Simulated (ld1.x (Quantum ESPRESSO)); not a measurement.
# A PAW potential for Os, from input to tests, part 2 of 2

Aim: build the potential from the settings below, then test how well it stands in for the atom: other configurations, scattering, ghost states and the plane-wave cutoff that it needs.

ld1.x (Quantum ESPRESSO) 7.5; PBEsol, scalar-relativistic. Earlier steps stand in the parts before.

## (3) Configuration tests

Contents of Os.test.in:

```
 &input
   title='Os', zed=76., rel=1, dft='PBESOL', iswitch=2,
   config='[Xe] 4f14 5d7 6s1 6p0'
 /
 &test
   file_pseudo='Os.UPF', nconf=8,
   configts(1)='4f14 5s2 5p6 5d7 6s1 6p0',
   configts(2)='4f14 5s2 5p6 5d6 6s2 6p0',
   configts(3)='4f14 5s2 5p6 5d6 6s1 6p0',
   configts(4)='4f14 5s2 5p6 5d6 6s0 6p0',
   configts(5)='4f13 5s2 5p6 5d7 6s2 6p0',
   configts(6)='4f14 5s2 5p6 5d6 6s1 6p1',
   configts(7)='4f14 5s2 5p6 5d5 6s2 6p1',
   configts(8)='4f14 5s2 5p6 5d6 6s1.5 6p0'
 /
```

Command:

```bash
$ ld1.x < Os.test.in > Os.test.out
```

Os.test.out, the pseudopotential blocks, each with the warnings that came before it:

```text
     ---------------------- Testing the pseudopotential ----------------------

     Os
     scalar relativistic calculation

     atomic number is 76.00   valence charge is 30.00
     dft =SLA  PW   PSX  PSC   lsd =0 sic =0 latt =0  beta=0.20 tr2=1.0E-14
     mesh =1275 r(mesh) =  98.91557 xmin = -7.00 dx = 0.01250

     n l     nl             e AE (Ry)        e PS (Ry)    De AE-PS (Ry)
     4 3     4F   1(14.00)       -3.64451       -3.64455        0.00004
     1 0     5S   1( 2.00)       -6.55876       -6.55905        0.00029
     2 1     5P   1( 6.00)       -3.57578       -3.57557       -0.00021
     3 2     5D   1( 7.00)       -0.34776       -0.34774       -0.00003
     2 0     6S   1( 1.00)       -0.40180       -0.40181        0.00001
     3 1     6P   1( 0.00)       -0.06900       -0.06910        0.00010

     eps = 4.9E-15  iter = 16

     Etot =  -34497.797311 Ry,  -17248.898656 Ha, -469366.443638 eV
     Etotps = -1472.925178 Ry,    -736.462589 Ha,  -20040.167965 eV

     Ekin =    1501.348053 Ry,     750.674027 Ha,   20426.880886 eV
     Encl =   -3138.483597 Ry,   -1569.241798 Ha,  -42701.244689 eV
     Ehrt =     830.887895 Ry,     415.443947 Ha,   11304.805717 eV
     Ecxc =    -666.677530 Ry,    -333.338765 Ha,   -9070.609879 eV
     (Ecc =    -194.415918 Ry,     -97.207959 Ha,   -2645.163313 eV)

     ---------------------- End of pseudopotential test ----------------------

     Warning: n=4, l=3 expected 0 nodes, found 1
     ---------------------- Testing the pseudopotential ----------------------

     Os
     [...]
     n l     nl             e AE (Ry)        e PS (Ry)    De AE-PS (Ry)
     4 3     4F   1(14.00)       -3.82352       -3.83667        0.01315  !
     1 0     5S   1( 2.00)       -6.73233       -6.73730        0.00497
     2 1     5P   1( 6.00)       -3.73822       -3.74060        0.00238
     3 2     5D   1( 6.00)       -0.46198       -0.46302        0.00105
     2 0     6S   1( 2.00)       -0.45476       -0.45446       -0.00030
     3 1     6P   1( 0.00)       -0.09062       -0.09133        0.00071

     eps = 7.3E-15  iter = 23

     Etot =  -34497.821361 Ry,  -17248.910680 Ha, -469366.770844 eV
     Etotps = -1472.948995 Ry,    -736.474497 Ha,  -20040.492007 eV
     dEtot_ae =      -0.024049 Ry
     dEtot_ps =      -0.023817 Ry,   Delta E=      -0.000232 Ry

     [...]
     ---------------------- End of pseudopotential test ----------------------

     ---------------------- Testing the pseudopotential ----------------------

     Os
     [...]
     n l     nl             e AE (Ry)        e PS (Ry)    De AE-PS (Ry)
     4 3     4F   1(14.00)       -4.41502       -4.42531        0.01029  !
     1 0     5S   1( 2.00)       -7.32502       -7.33034        0.00532  !
     2 1     5P   1( 6.00)       -4.33293       -4.33474        0.00181
     3 2     5D   1( 6.00)       -1.04243       -1.04342        0.00100
     2 0     6S   1( 1.00)       -0.96931       -0.96922       -0.00009
     3 1     6P   1( 0.00)       -0.51879       -0.52263        0.00384

     eps = 6.6E-15  iter = 27

     Etot =  -34497.114030 Ry,  -17248.557015 Ha, -469357.147125 eV
     Etotps = -1472.241609 Ry,    -736.120805 Ha,  -20030.867540 eV
     dEtot_ae =       0.683281 Ry
     dEtot_ps =       0.683569 Ry,   Delta E=      -0.000287 Ry

     [...]
     ---------------------- End of pseudopotential test ----------------------

     ---------------------- Testing the pseudopotential ----------------------

     Os
     [...]
     n l     nl             e AE (Ry)        e PS (Ry)    De AE-PS (Ry)
     4 3     4F   1(14.00)       -5.08370       -5.09209        0.00838  !
     1 0     5S   1( 2.00)       -7.99351       -7.99915        0.00564  !
     2 1     5P   1( 6.00)       -5.00198       -5.00445        0.00247
     3 2     5D   1( 6.00)       -1.68717       -1.68849        0.00131
     2 0     6S   1( 0.00)       -1.52758       -1.52774        0.00017
     3 1     6P   1( 0.00)       -1.00186       -1.01216        0.01030  !

     eps = 5.4E-15  iter = 21

     Etot =  -34495.868979 Ry,  -17247.934490 Ha, -469340.207344 eV
     Etotps = -1470.996120 Ry,    -735.498060 Ha,  -20013.921797 eV
     dEtot_ae =       1.928332 Ry
     dEtot_ps =       1.929058 Ry,   Delta E=      -0.000726 Ry

     [...]
     ---------------------- End of pseudopotential test ----------------------

     Warning: n=1, l=0 expected 0 nodes, found 1
     Warning: n=2, l=1 expected 0 nodes, found 1
     ---------------------- Testing the pseudopotential ----------------------

     Os
     [...]
     n l     nl             e AE (Ry)        e PS (Ry)    De AE-PS (Ry)
     4 3     4F   1(13.00)       -4.56110       -4.76878        0.20768  !
     1 0     5S   1( 2.00)       -7.02505       -7.08832        0.06327  !
     2 1     5P   1( 6.00)       -3.94958       -3.99598        0.04640  !
     3 2     5D   1( 7.00)       -0.53720       -0.55218        0.01498  !
     2 0     6S   1( 2.00)       -0.45900       -0.45399       -0.00501  !
     3 1     6P   1( 0.00)       -0.08686       -0.08092       -0.00594  !

     eps = 8.9E-15  iter = 25

     Etot =  -34494.126734 Ry,  -17247.063367 Ha, -469316.502883 eV
     Etotps = -1469.156573 Ry,    -734.578286 Ha,  -19988.893481 eV
     dEtot_ae =       3.670578 Ry
     dEtot_ps =       3.768605 Ry,   Delta E=      -0.098027 Ry

     [...]
     ---------------------- End of pseudopotential test ----------------------

     ---------------------- Testing the pseudopotential ----------------------

     Os
     [...]
     n l     nl             e AE (Ry)        e PS (Ry)    De AE-PS (Ry)
     4 3     4F   1(14.00)       -3.95495       -3.96050        0.00554  !
     1 0     5S   1( 2.00)       -6.86453       -6.85478       -0.00975  !
     2 1     5P   1( 6.00)       -3.87099       -3.86193       -0.00905  !
     3 2     5D   1( 6.00)       -0.58361       -0.57912       -0.00449
     2 0     6S   1( 1.00)       -0.54409       -0.53984       -0.00425
     3 1     6P   1( 1.00)       -0.15556       -0.15615        0.00059

     eps = 8.0E-15  iter = 26

     Etot =  -34497.444989 Ry,  -17248.722495 Ha, -469361.650049 eV
     Etotps = -1472.574825 Ry,    -736.287412 Ha,  -20035.401165 eV
     dEtot_ae =       0.352322 Ry
     dEtot_ps =       0.350353 Ry,   Delta E=       0.001969 Ry

     [...]
     ---------------------- End of pseudopotential test ----------------------
```

2 tests gave no usable energy difference (4f14 5s2 5p6 5d5 6s2 6p1; 4f14 5s2 5p6 5d6 6s1.5 6p0); the test run stopped with "negative rho".

The tests as a table, with energies relative to 4f14 5s2 5p6 5d7 6s1 6p0. A star marks tests that logged a warning. The frozen-core shift comes from a second all-electron run, not shown, with the core orbitals held at their reference shape; it is that run's ΔE less the relaxed one.

```csv
valence configuration,charge,ΔE all-electron (eV),error AE − PS (meV),frozen-core shift (meV)
4f14 5s2 5p6 5d6 6s2 6p0 *,0,-0.327,-3.2,-5.3
4f14 5s2 5p6 5d6 6s1 6p0,+1,9.297,-3.9,-1.9
4f14 5s2 5p6 5d6 6s0 6p0,+2,26.236,-9.9,+3.2
4f13 5s2 5p6 5d7 6s2 6p0 *,0,49.941,-1334,+163
4f14 5s2 5p6 5d6 6s1 6p1,0,4.794,+27,-4.0
```

## (4) Logarithmic derivatives

Taken from the files of the generation run. The phase is arctan(r·u′/u) with u = r·R, unwrapped, with energies in Ry. A pole is an energy at which the radial function vanishes at the test radius. The pseudo phase is shifted by a multiple of π to meet the all-electron one at the reference energy. Levels narrower than the energy grid can be missing from the poles. Left out: s, p, where the overlap operator is not positive , so their phases aren't trusted. The last column is the largest difference on the grid between −1 and +1 Ry.

```tsv
channel	radius (bohr)	reference (Ry)	poles AE	poles PS	window around the reference with phases within 0.05 rad (Ry)	largest difference near zero (rad)
d	2.34	-0.35	0.50	0.50	below 3.5	0.000
f	2.34	-3.64	-3.66, 4.76	-3.66, 4.85	the whole range	0.001
```

Phases (rad) along the scan:

```
E (Ry)    f AE    f PS    d AE    d PS
 -9.00   1.437   1.437   1.427   1.427
 -8.52   1.433   1.433   1.423   1.423
 -8.04   1.430   1.430   1.418   1.419
 -7.56   1.426   1.426   1.413   1.413
 -7.08   1.422   1.422   1.408   1.408
 -6.60   1.417   1.417   1.401   1.402
 -6.12   1.412   1.412   1.394   1.395
 -5.64   1.407   1.407   1.387   1.387
 -5.16   1.400   1.400   1.377   1.378
 -4.68   1.393   1.393   1.367   1.367
 -4.20   1.384   1.384   1.353   1.354
 -3.72   1.357   1.357   1.337   1.338
 -3.24  -1.769  -1.769   1.317   1.317
 -2.76  -1.783  -1.783   1.289   1.290
 -2.28  -1.797  -1.797   1.249   1.249
 -1.80  -1.814  -1.814   1.183   1.183
 -1.32  -1.835  -1.835   1.046   1.046
 -0.84  -1.861  -1.861   0.597   0.597
 -0.36  -1.897  -1.897  -0.884  -0.884
  0.12  -1.946  -1.946  -1.431  -1.431
  0.60  -2.022  -2.022  -1.594  -1.594
  1.08  -2.153  -2.152  -1.683  -1.683
  1.56  -2.421  -2.417  -1.752  -1.752
  2.04  -3.049  -3.036  -1.823  -1.821
  2.52  -3.888  -3.872  -1.911  -1.906
  3.00  -4.311  -4.300  -2.047  -2.032
  3.48  -4.500  -4.492  -2.301  -2.253
  3.96  -4.606  -4.598  -2.860  -2.706
  4.44  -4.675  -4.667  -3.675  -3.455
  4.92  -4.729  -4.719  -4.146  -4.003
```

## (5) Plane-wave convergence, by spherical Bessel functions

This step uses the generator's waves and projectors in a separate script. Basis: spherical Bessel functions vanishing at 20 bohr, q² up to the cutoff; potential fixed at the reference.

No cutoffs are read. The overlap operator is not positive in s, p (lowest eigenvalue -1.942), so the test is not defined there. The ghost test is not conclusive.

## (6) Results

This closing draws on all 2 parts.

```
                                                quantity                                                                                       value
                                                 cutoffs                                                                              not determined
                                            bound ghosts                                                                              not determined
                            largest test error (AE − PS)  -1334 meV, for 4f13 5s2 5p6 5d7 6s2 6p0 (one of 2 tests with a warning) (2 tests unsolved)
largest phase difference near zero energy, channels read                                                                                   0.001 rad
         lowest eigenvalue of the overlap (Bessel basis)                                                                                  -1.942 (p)
```

The overlap operator is not positive definite in s, p, so a plane-wave run would break down once the basis is large enough. The worst unpolarised test, 4f13 5s2 5p6 5d7 6s2 6p0, is off by 1334 meV on 49.9 eV; by total energies transferability rates as poor. That test lies far up in energy; among those under 40 eV, nearer to bonding, the largest error is 27 meV. Freezing the core alone would shift it much less, so the error comes from the pseudisation. The test run broke off, so later configurations gave nothing; the verdict rests on few tests. No cutoffs are read. Ghosts could not be judged. Near zero energy the phases of the channels with partial waves that could be evaluated agree within 0.001 rad. All of this concerns the isolated atom, not yet a solid.

The calculation behind this needed 5.1 s (wall time) on one thread of Arm Neoverse V1. The machine was shared, so the time is rough.
